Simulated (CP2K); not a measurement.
# C2H2ClSi (SMILES C#C[SiH]Cl): MNDO, part 2 of 2

CP2K 2026.2. Earlier steps stand in the parts before.

### 3 The singlet cation, same level

qs.inp reads:

```
&GLOBAL
  PROJECT qs
  RUN_TYPE ENERGY
  PRINT_LEVEL MEDIUM
&END GLOBAL
&FORCE_EVAL
  METHOD Quickstep
  &DFT
    CHARGE 1
    &QS
      METHOD MNDO
      EPS_DEFAULT 1.0E-10
      &SE
        &COULOMB
          CUTOFF [angstrom] 50
          RC_RANGE [angstrom] 0
        &END COULOMB
        &EXCHANGE
          CUTOFF [angstrom] 50
          RC_RANGE [angstrom] 0
        &END EXCHANGE
      &END SE
    &END QS
    # cluster boundary conditions
    &POISSON
      PERIODIC NONE
      POISSON_SOLVER ANALYTIC
    &END POISSON
    &SCF
      SCF_GUESS ATOMIC
      EPS_SCF 1.0E-07
      MAX_SCF 150
      ADDED_MOS 2
      &DIAGONALIZATION
        ALGORITHM STANDARD
      &END DIAGONALIZATION
      &MIXING
        METHOD DIRECT_P_MIXING
        ALPHA 0.4
      &END MIXING
    &END SCF
    # extra output
    &PRINT
      &MOMENTS
        PERIODIC F
        REFERENCE COM
        MAX_MOMENT 1
      &END MOMENTS
      &MO ON
        ENERGIES T
        OCCUPATION_NUMBERS T
        NDIGITS 6
        &EACH
          QS_SCF 0
        &END EACH
        ADD_LAST NUMERIC
      &END MO
      &HIRSHFELD OFF
      &END HIRSHFELD
    &END PRINT
  &END DFT
  &SUBSYS
    &CELL
      ABC 18.8 18.7 20.6
      PERIODIC NONE
    &END CELL
    &COORD
      UNIT bohr
      C      1.3507762     1.2154718    -2.8202273
      C      0.6402392     0.3282454    -0.8379046
      Si    -0.1060136    -1.1950628     2.1176271
      Cl    -3.4275852    -3.1683148     1.8347351
      H      1.9517091     2.0161488    -4.5689798
      H     -0.3297572     0.6825691     4.1870662
    &END COORD
    &TOPOLOGY
      &CENTER_COORDINATES
      &END CENTER_COORDINATES
    &END TOPOLOGY
  &END SUBSYS
&END FORCE_EVAL
```

On the command line:

```console
OMP_NUM_THREADS=1 cp2k.psmp -i qs.inp > qs.out 2>&1
```

Output:

```text
CP2K| version string:                                       CP2K version 2026.2
 CP2K| Input file name                                                    qs.inp

 GLOBAL| Basis set file name                                           BASIS_SET
 GLOBAL| Potential file name                                           POTENTIAL
 GLOBAL| Coordinate file name                                      __STD_INPUT__
 GLOBAL| Method name                                                        CP2K
 GLOBAL| Project name                                                         qs
 GLOBAL| Run type                                                         ENERGY
 GLOBAL| FFT library                                                       FFTW3
 GLOBAL| Diagonalization library                                       ScaLAPACK
 GLOBAL| Global print level                                               MEDIUM
 GLOBAL| Total number of message passing processes                             1
 GLOBAL| Number of threads for this process                                    1
 GLOBAL| CPU model name                                                  UNKNOWN

 CELL| Volume [angstrom^3]:                                          7242.136000
 CELL| Vector a [angstrom]:      18.800     0.000     0.000   |a| =    18.800000
 CELL| Vector b [angstrom]:       0.000    18.700     0.000   |b| =    18.700000
 CELL| Vector c [angstrom]:       0.000     0.000    20.600   |c| =    20.600000
 CELL| Angle (b,c), alpha [degree]:                                    90.000000
 CELL| Angle (a,c), beta  [degree]:                                    90.000000
 CELL| Angle (a,b), gamma [degree]:                                    90.000000
 CELL| Numerically orthorhombic:                                             YES
 CELL| Periodicity                                                          NONE

 GENERATE|  Preliminary Number of Bonds generated:                             0
 GENERATE|  Achieved consistency in connectivity generation.

                                   2008 - 2015

 SEMIEMPIRICAL|                             Coulomb Integral cutoff/taper values
 SEMIEMPIRICAL| Cutoff [a.u.]                                             94.486
 SEMIEMPIRICAL| Taper  [a.u.]                                             94.486
 SEMIEMPIRICAL| Range  [a.u.]                                              0.000

 SEMIEMPIRICAL|                            Exchange Integral cutoff/taper values
 SEMIEMPIRICAL| Cutoff [a.u.]                                             94.486
 SEMIEMPIRICAL| Taper  [a.u.]                                             94.486
 SEMIEMPIRICAL| Range  [a.u.]                                              0.000

 ATOMIC KIND INFORMATION

  1. Atomic kind: C                                     Number of atoms:       2

     Orbital Basis Set                                             Carbon_STO-6G

       Number of orbital shell sets:                                           2
       Number of orbital shells:                                               2
       Number of primitive Cartesian functions:                               12
       Number of Cartesian basis functions:                                    4
       Number of spherical basis functions:                                    4
       Norm type:                                                              2

     AE Potential information for                                         Carbon
       Gaussian exponent of the core charge distribution:               3.373250
       Electronic configuration (s p d ...):                       2   2   0   0

  2. Atomic kind: Si                                    Number of atoms:       1

     Orbital Basis Set                                            Silicon_STO-6G

       Number of orbital shell sets:                                           2
       Number of orbital shells:                                               2
       Number of primitive Cartesian functions:                               12
       Number of Cartesian basis functions:                                    4
       Number of spherical basis functions:                                    4
       Norm type:                                                              2

     AE Potential information for                                        Silicon
       Gaussian exponent of the core charge distribution:               1.623245
       Electronic configuration (s p d ...):                       2   2   0   0

  3. Atomic kind: Cl                                    Number of atoms:       1

     Orbital Basis Set                                           Chlorine_STO-6G

       Number of orbital shell sets:                                           2
       Number of orbital shells:                                               2
       Number of primitive Cartesian functions:                               12
       Number of Cartesian basis functions:                                    4
       Number of spherical basis functions:                                    4
       Norm type:                                                              2

     AE Potential information for                                       Chlorine
       Gaussian exponent of the core charge distribution:               2.040608
       Electronic configuration (s p d ...):                       2   5   0   0

  4. Atomic kind: H                                     Number of atoms:       2

     Orbital Basis Set                                           Hydrogen_STO-6G

       Number of orbital shell sets:                                           1
       Number of orbital shells:                                               1
       Number of primitive Cartesian functions:                                6
       Number of Cartesian basis functions:                                    1
       Number of spherical basis functions:                                    1
       Norm type:                                                              2

     AE Potential information for                                       Hydrogen
       Gaussian exponent of the core charge distribution:              12.500000
       Electronic configuration (s p d ...):                       1   0   0   0

 MOLECULE KIND INFORMATION

 All atoms are their own molecule, skipping detailed information

 TOTAL NUMBERS AND MAXIMUM NUMBERS

  Total number of            - Atomic kinds:                                   4
                             - Atoms:                                          6
                             - Shell sets:                                    10
                             - Shells:                                        10
                             - Primitive Cartesian functions:                 60
                             - Cartesian basis functions:                     18
                             - Spherical basis functions:                     18

  Maximum angular momentum of the orbital basis functions:                     1

 MODULE QUICKSTEP: ATOMIC COORDINATES IN ANGSTROM

   Atom Kind Element         X             Y             Z       Z(eff)     Mass
      1    1 C     6     10.505300     10.298050      8.908650   4.0000  12.0107
      2    1 C     6     10.129300      9.828550      9.957650   4.0000  12.0107
      3    2 Si   14      9.734400      9.022450     11.521650   4.0000  28.0855
      4    3 Cl   17      7.976700      7.978250     11.371950   7.0000  35.4530
      5    4 H     1     10.823300     10.721750      7.983250   1.0000   1.0079
      6    4 H     1      9.616000     10.016050     12.616750   1.0000   1.0079

 SCF PARAMETERS         Density guess:                                    ATOMIC
                        --------------------------------------------------------
                        max_scf:                                             150
                        max_scf_history:                                       0
                        max_diis:                                              4
                        --------------------------------------------------------
                        eps_scf:                                        1.00E-07
                        eps_scf_history:                                0.00E+00
                        eps_diis:                                       1.00E-01
                        eps_eigval:                                     1.00E-05
                        --------------------------------------------------------
                        level_shift [a.u.]:                             0.000000
                        added MOs                                         2    0
                        --------------------------------------------------------
                        Mixing method:                           DIRECT_P_MIXING
                        --------------------------------------------------------
                        No outer SCF

 PW_GRID| Information for grid number                                          1
 PW_GRID| Cutoff [a.u.]                                                      1.0
 PW_GRID| spherical cutoff:                                                   NO
 PW_GRID|   Bounds   1             -7       7                Points:          15
 PW_GRID|   Bounds   2             -7       7                Points:          15
 PW_GRID|   Bounds   3             -9       8                Points:          18
 PW_GRID| Volume element (a.u.^3)   12.07         Volume (a.u.^3)     48872.3568
 PW_GRID| Grid span                                                    FULLSPACE

 POISSON| Solver                                                        ANALYTIC
 POISSON| Periodicity                                                       NONE

 Extrapolation method: initial_guess

 Number of electrons:                                                         20
 Number of occupied orbitals:                                                 10
 Number of molecular orbitals:                                                12

 Number of orbital functions:                                                 18
 Number of independent orbital functions:                                     18

 SCF WAVEFUNCTION OPTIMIZATION

  Step     Update method      Time    Convergence         Total energy    Change
  ------------------------------------------------------------------------------
     1 P_Mix/Diag. 0.40E+00    0.0     0.82843696       -21.9052318542 -2.19E+01
     2 P_Mix/Diag. 0.40E+00    0.0     0.50210144       -23.3701706846 -1.46E+00
     3 P_Mix/Diag. 0.40E+00    0.0     0.30344928       -24.4387746743 -1.07E+00
     4 P_Mix/Diag. 0.40E+00    0.0     0.18337353       -25.1521946515 -7.13E-01
     5 P_Mix/Diag. 0.40E+00    0.0     0.11089173       -25.6080887203 -4.56E-01
     6 P_Mix/Diag. 0.40E+00    0.0     0.07688900       -25.8925683258 -2.84E-01
     7 DIIS/Diag.  0.74E-02    0.0     0.12187352       -26.0676796923 -1.75E-01
     8 P_Mix/Diag. 0.40E+00    0.0     0.00156233       -26.3389461079 -2.71E-01
     9 DIIS/Diag.  0.12E-03    0.0     0.00118224       -26.3389475418 -1.43E-06
    10 DIIS/Diag.  0.22E-03    0.0     0.00049735       -26.3389508136 -3.27E-06
    11 DIIS/Diag.  0.37E-03    0.0     0.00039636       -26.3389499716  8.42E-07
    12 DIIS/Diag.  0.25E-03    0.0     0.00021560       -26.3389506449 -6.73E-07
    13 DIIS/Diag.  0.31E-03    0.0     0.00121909       -26.3389502910  3.54E-07
    14 DIIS/Diag.  0.54E-05    0.0     0.00002213       -26.3389514308 -1.14E-06
    15 DIIS/Diag.  0.23E-05    0.0     0.00001008       -26.3389514313 -5.67E-10
    16 DIIS/Diag.  0.79E-06    0.0     0.00000443       -26.3389514314 -8.94E-11
    17 DIIS/Diag.  0.80E-07    0.0     0.00000018       -26.3389514314 -1.28E-11
    18 DIIS/Diag.  0.49E-07    0.0     0.00000008       -26.3389514314 -7.11E-14

  *** SCF run converged in    18 steps ***

  Core-core repulsion energy [eV]:                            908.05915275088432
  Core Hamiltonian energy [eV]:                             -1141.78362044834194
  Two-electron integral energy [eV]:                         -965.98970016562328
  Electronic energy [eV]:                                   -1624.77847053115352

  Total energy [eV]:                                         -716.71931778026919

  Atomic reference energy [eV]:                               726.06790830122873
  Heat of formation [kcal/mol]:                               215.58363595007657

 MO| EIGENVALUES AND OCCUPATION NUMBERS
 MO|
 MO|  Index      Eigenvalue [a.u.]        Eigenvalue [eV]             Occupation
 MO|      1              -1.485803             -40.430760               2.000000
 MO|      2              -1.129663             -30.739694               2.000000
 MO|      3              -0.990231             -26.945560               2.000000
 MO|      4              -0.841280             -22.892397               2.000000
 MO|      5              -0.721065             -19.621180               2.000000
 MO|      6              -0.699993             -19.047789               2.000000
 MO|      7              -0.666117             -18.125963               2.000000
 MO|      8              -0.647351             -17.615320               2.000000
 MO|      9              -0.599460             -16.312138               2.000000
 MO|     10              -0.596328             -16.226911               2.000000
 MO|     11              -0.284374              -7.738208               0.000000
 MO|     12              -0.197593              -5.376773               0.000000
 MO| Sum:                                                              20.000000
 MO| E(Fermi):           -0.596328 a.u.        -16.226911 eV
 MO| Band gap:            0.311954 a.u.          8.488703 eV

 POPULATION ANALYSIS

  # Atom   Element   Kind        Atomic population                    Net charge
       1      C         1                 3.808231                      0.191769
       2      C         1                 4.684153                     -0.684153
       3      Si        2                 2.229899                      1.770101
       4      Cl        3                 7.331030                     -0.331030
       5      H         4                 0.806474                      0.193526
       6      H         4                 1.140214                     -0.140214
 # Total charge                          20.000000                      1.000000

 SE_DIPOLE| Dipole type                                             non-periodic
 SE_DIPOLE| Moment [a.u.]          -2.51965994      -0.53378510      -0.50714172
 SE_DIPOLE| Moment [Debye]         -6.40433615      -1.35674627      -1.28902555
 SE_DIPOLE| Derivative [a.u.]       0.00000000       0.00000000       0.00000000

 ENERGY| Total FORCE_EVAL ( QS ) energy [hartree]            -26.338951431445970

 MEMORY| Estimated peak process memory [MiB]                                 138

 -------------------------------------------------------------------------------
 ----                             MULTIGRID INFO                            ----
 -------------------------------------------------------------------------------
 total grid count     :          1806              cutoff [a.u.]            1.00

 -------------------------------------------------------------------------------
 -                                                                             -
 -                                T I M I N G                                  -
 -                                                                             -
 -------------------------------------------------------------------------------
 SUBROUTINE                       CALLS  ASD         SELF TIME        TOTAL TIME
                                MAXIMUM       AVERAGE  MAXIMUM  AVERAGE  MAXIMUM
 CP2K                                 1  1.0    0.004    0.004    0.048    0.048
 qs_energies                          1  2.0    0.000    0.000    0.036    0.036
 scf_env_do_scf                       1  3.0    0.000    0.000    0.035    0.035
 scf_env_do_scf_inner_loop           18  4.0    0.001    0.001    0.034    0.034
 qs_scf_new_mos                      18  5.0    0.000    0.000    0.024    0.024
 calculate_dm_sparse                 18  6.0    0.000    0.000    0.016    0.016
 cp_dbcsr_plus_fm_fm_t               18  7.0    0.000    0.000    0.016    0.016
 dbcsr_multiply_generic              18  8.0    0.001    0.001    0.012    0.012
 qs_ks_update_qs_env                 18  5.0    0.000    0.000    0.007    0.007
 rebuild_ks_matrix                   18  6.0    0.000    0.000    0.006    0.006
 build_se_fock_matrix                18  7.0    0.000    0.000    0.006    0.006
 make_m2s                            36  9.0    0.000    0.000    0.006    0.006
 qs_init_subsys                       1  2.0    0.001    0.001    0.005    0.005
 build_fock_matrix_coulomb           18  8.0    0.001    0.001    0.005    0.005
 dbcsr_finalize                     319 10.2    0.001    0.001    0.004    0.004
 -------------------------------------------------------------------------------

 -------------------------------------------------------------------------------
```

Wall time 0.46 s (1 thread of Arm Neoverse N1, shared host); peak memory 0.13 GiB.

### 4 Summary of results

The summary covers parts 1 to 2.

Level: MNDO.

```
                                            quantity           value
                      doublet C2H2ClSi: total energy    -26.63644 Eh
                     doublet C2H2ClSi: dipole moment          3.42 D
doublet C2H2ClSi: HOMO energy (highest over α and β)        -8.43 eV
 doublet C2H2ClSi: LUMO energy (lowest over α and β)        -0.47 eV
                 doublet C2H2ClSi: heat of formation   28.9 kcal/mol
                        singlet cation: total energy    -26.33895 Eh
                         singlet cation: HOMO energy       -16.23 eV
                         singlet cation: LUMO energy        -7.74 eV
                       singlet cation: HOMO–LUMO gap         8.49 eV
                   singlet cation: heat of formation  215.6 kcal/mol
  vertical ionisation energy (to the singlet cation)        8.095 eV
```

The vertical ionisation energy comes to 8.10 eV (781 kJ/mol). Only the singlet of the ionised species was computed; a triplet could lie lower.
